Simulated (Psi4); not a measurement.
**C2H2BN (SMILES B[C]C#N): USCS(N)-MP2/may-cc-pVTZ (density fitting)**

What is the energy change on altering one bond length of C2H2BN at USCS(N)-MP2/may-cc-pVTZ (density fitting)? 

Program for the calculation: Psi4 1.11.

3 further runs of the same task are left out: 3 set aside as unsound or not needed.

**1. The structure to begin with**

C2H2BN has 6 atoms, charge 0, and is taken as a triplet. As SMILES, `B[C]C#N`. The coordinates come from a GFN2-xTB relaxation.

Bond lengths: B1–C2 1.467 Å, C2–C3 1.297 Å, C3–N4 1.187 Å, B1–H5 1.172 Å, B1–H6 1.173 Å. Angles: B1–C2–C3 179.7°, C2–C3–N4 179.9°, C2–B1–H5 120.4°, C2–B1–H6 120.3°, H5–B1–H6 119.3°.

**2. A single-point energy at USCS(N)-MP2/may-cc-pVTZ (density fitting)**

The input, c2h2bn.xyz:

```xyz
6
C2H2BN
B     -0.573930     0.997560    -0.188130
C      0.149480    -0.256980     0.044000
C      0.788000    -1.365760     0.256030
N      1.370220    -2.382130     0.449290
H     -0.992760     1.252310    -1.252840
H     -0.741000     1.755000     0.691650
```

The input, c2h2bn.py:

```python
import psi4

psi4.set_memory(1600000000)
psi4.set_num_threads(1)
psi4.core.set_output_file('psi4.out', False)

with open('c2h2bn.xyz') as f:
    atoms = ''.join(f.readlines()[2:])
mol = psi4.geometry('0 3\n' + atoms + 'no_reorient\nno_com')

psi4.set_options(dict(basis='may-cc-pVTZ', reference='uhf', scf_type='df'))

result = psi4.energy('scs(n)-mp2', molecule=mol)
print(f'total energy {result:.8f} hartree = {result * 27.211386:.5f} eV')
```

Command:

```
$ python c2h2bn.py
```

psi4.out:

```text
[...]
  Running in c1 symmetry.
[...]
  Nuclear repulsion =   74.560409549637555
[...]
  Multiplicity = 3
[...]
  Nalpha       = 14
  Nbeta        = 12
[...]
    Number of basis functions: 164
[...]
   @DF-UHF iter   1:  -155.89070035219510   -1.36534e+00   1.81319e-03 ADIIS/DIIS
[...]
   @DF-UHF iter  17:  -156.00005663380071   -1.42961e-11   5.96863e-09 DIIS
[...]
   @S^2 Observed:                2.329280201E+00
[...]
    Orbital Energies [Eh]
    ---------------------
    Alpha Occupied:
       1A    -15.629202     2A    -11.300155     3A    -11.274523
       4A     -7.635913     5A     -1.284561     6A     -1.073207
       7A     -0.804114     8A     -0.634195     9A     -0.608475
      10A     -0.603174    11A     -0.589727    12A     -0.549170
      13A     -0.455338    14A     -0.409072
    Alpha Virtual:
      15A      0.031745    16A      0.037319    17A      0.043289
      18A      0.046581    19A      0.074516    20A      0.083056
      21A      0.108004    22A      0.111894    23A      0.138243
      24A      0.148690    25A      0.154654    26A      0.168620
[...]
  @DF-UHF Final Energy:  -156.00005663380071
   => Energetics <=
    Nuclear Repulsion Energy =             74.5604095496375550
    One-Electron Energy =                -356.8615744432178190
    Two-Electron Energy =                 126.3011082597795678
    Total Energy =                       -156.0000566338007104
  UHF NO Occupations:
  HONO-2 :   12  A 1.9155432
  HONO-1 :   13  A 1.0000000
[...]
 Multipole Moments:
 ------------------------------------------------------------------------------------
     Multipole            Electronic (a.u.)      Nuclear  (a.u.)        Total (a.u.)
 ------------------------------------------------------------------------------------
 L = 1.  Multiply by 2.5417464519 to convert [e a0] to [Debye]
 Dipole X            :        -20.5339494           20.0556823           -0.4782671
 Dipole Y            :         35.6358459          -34.8016499            0.8341960
 Dipole Z            :         -6.6656266            6.5070262           -0.1586004
 Magnitude           :                                                    0.9745648
[...]
	SCS-MP2 Total Energy (a.u.)        :  -156.54988920716664
	SOS-MP2 Total Energy (a.u.)        :  -156.50584737079171
	SCSN-MP2 Total Energy (a.u.)       :  -156.23259752986036
[...]
	SOS-PI-MP2 Total Energy (a.u.)     :  -156.59014582695687
[...]
	MP2 Total Energy (a.u.)            :  -156.55367442375135
[...]
```

The script printed:

```text
total energy -156.23259753 hartree = -4251.30552 eV
```

Wall time 35 s (1 thread of Intel Xeon 6975P-C (Granite Rapids), shared host); peak memory 1.6 GiB.

**3. The distorted shape**

The input, calc.dat:

```
memory 1600 mb

molecule geom {
  0 3
  B     -0.615824     1.023042    -0.294629
  C      0.107586    -0.231498    -0.062499
  C      0.746106    -1.340278     0.149531
  N      1.328326    -2.356648     0.342791
  H     -0.992760     1.252310    -1.252840
  H     -0.782894     1.780482     0.585151
  units angstrom
  no_reorient
  no_com
}

set basis may-cc-pVTZ
set reference uhf
set scf_type df

result, w = energy('scs(n)-mp2', return_wfn=True)
```

Command:

```
$ psi4 -i calc.dat -o calc.out -n 1
```

calc.out:

```text
[...]
  Running in c1 symmetry.
[...]
  Nuclear repulsion =   74.922217142055615
[...]
  Multiplicity = 3
[...]
  Nalpha       = 14
  Nbeta        = 12
[...]
    Number of basis functions: 164
[...]
   @DF-UHF iter   1:  -155.88375919315425   -1.33847e+00   1.79499e-03 DIIS/ADIIS
[...]
   @DF-UHF iter  17:  -155.99006631276663   -1.21929e-11   5.44571e-09 DIIS
[...]
   @S^2 Observed:                2.328182186E+00
[...]
    Orbital Energies [Eh]
    ---------------------
    Alpha Occupied:
       1A    -15.627785     2A    -11.298256     3A    -11.273044
       4A     -7.622648     5A     -1.283222     6A     -1.071780
       7A     -0.807938     8A     -0.638838     9A     -0.615472
      10A     -0.605052    11A     -0.588401    12A     -0.554650
      13A     -0.453702    14A     -0.409829
    Alpha Virtual:
      15A      0.031897    16A      0.036614    17A      0.043090
      18A      0.046600    19A      0.075217    20A      0.083219
      21A      0.108152    22A      0.112181    23A      0.137984
      24A      0.148038    25A      0.154912    26A      0.169077
[...]
  @DF-UHF Final Energy:  -155.99006631276663
   => Energetics <=
    Nuclear Repulsion Energy =             74.9222171420556151
    One-Electron Energy =                -357.5628513343305031
    Two-Electron Energy =                 126.6505678795082588
    Total Energy =                       -155.9900663127666292
  UHF NO Occupations:
  HONO-2 :   12  A 1.9157531
  HONO-1 :   13  A 1.0000000
[...]
 Multipole Moments:
 ------------------------------------------------------------------------------------
     Multipole            Electronic (a.u.)      Nuclear  (a.u.)        Total (a.u.)
 ------------------------------------------------------------------------------------
 L = 1.  Multiply by 2.5417464519 to convert [e a0] to [Debye]
 Dipole X            :        -18.5809180           18.0764776           -0.5044404
 Dipole Y            :         34.4572409          -33.5977998            0.8594411
 Dipole Z            :         -1.6827273            1.4756777           -0.2070496
 Magnitude           :                                                    1.0178254
[...]
	SCS-MP2 Total Energy (a.u.)        :  -156.54063850326455
	SOS-MP2 Total Energy (a.u.)        :  -156.53872971811182
	SCSN-MP2 Total Energy (a.u.)       :  -156.22298645069787
[...]
	SOS-PI-MP2 Total Energy (a.u.)     :  -156.58093459544605
[...]
	MP2 Total Energy (a.u.)            :  -156.54445607357002
[...]
```

Run time: 32 s. Hardware: 1 thread of Intel Xeon 6975P-C (Granite Rapids), shared host; peak memory 1.6 GiB.

**4. What came out**

Level: USCS(N)-MP2/may-cc-pVTZ (density fitting).

| quantity | value |
| --- | --- |
| first shape: total energy | -156.23260 Eh |
| first shape: HOMO energy (Hartree–Fock orbitals) (highest over α and β) | -11.13 eV |
| first shape: LUMO energy (Hartree–Fock orbitals) (lowest over α and β) | -0.32 eV |
| first shape: correlation energy | -232.5 mEh |
| first shape: ⟨S²⟩ of the reference determinant | 2.329 |
| distorted shape: total energy | -156.22299 Eh |
| distorted shape: HOMO energy (Hartree–Fock orbitals) (highest over α and β) | -11.15 eV |
| distorted shape: LUMO energy (Hartree–Fock orbitals) (lowest over α and β) | -0.29 eV |
| distorted shape: correlation energy | -232.9 mEh |
| distorted shape: ⟨S²⟩ of the reference determinant | 2.328 |
| energy change with the B1–H5 bond shortened from 1.172 to 1.055 Å | 0.262 eV |

In words: With the B1–H5 bond shortened from 1.172 to 1.055 Å the energy rises by 0.26 eV (6.0 kcal/mol). The first shape isn't relaxed at this level, so the change isn't measured from a minimum. ⟨S²⟩ (first shape) is 2.33 where a pure triplet has 2.00: the reference is spin-contaminated. ⟨S²⟩ (distorted shape) is 2.33 where a pure triplet has 2.00: the reference is spin-contaminated.
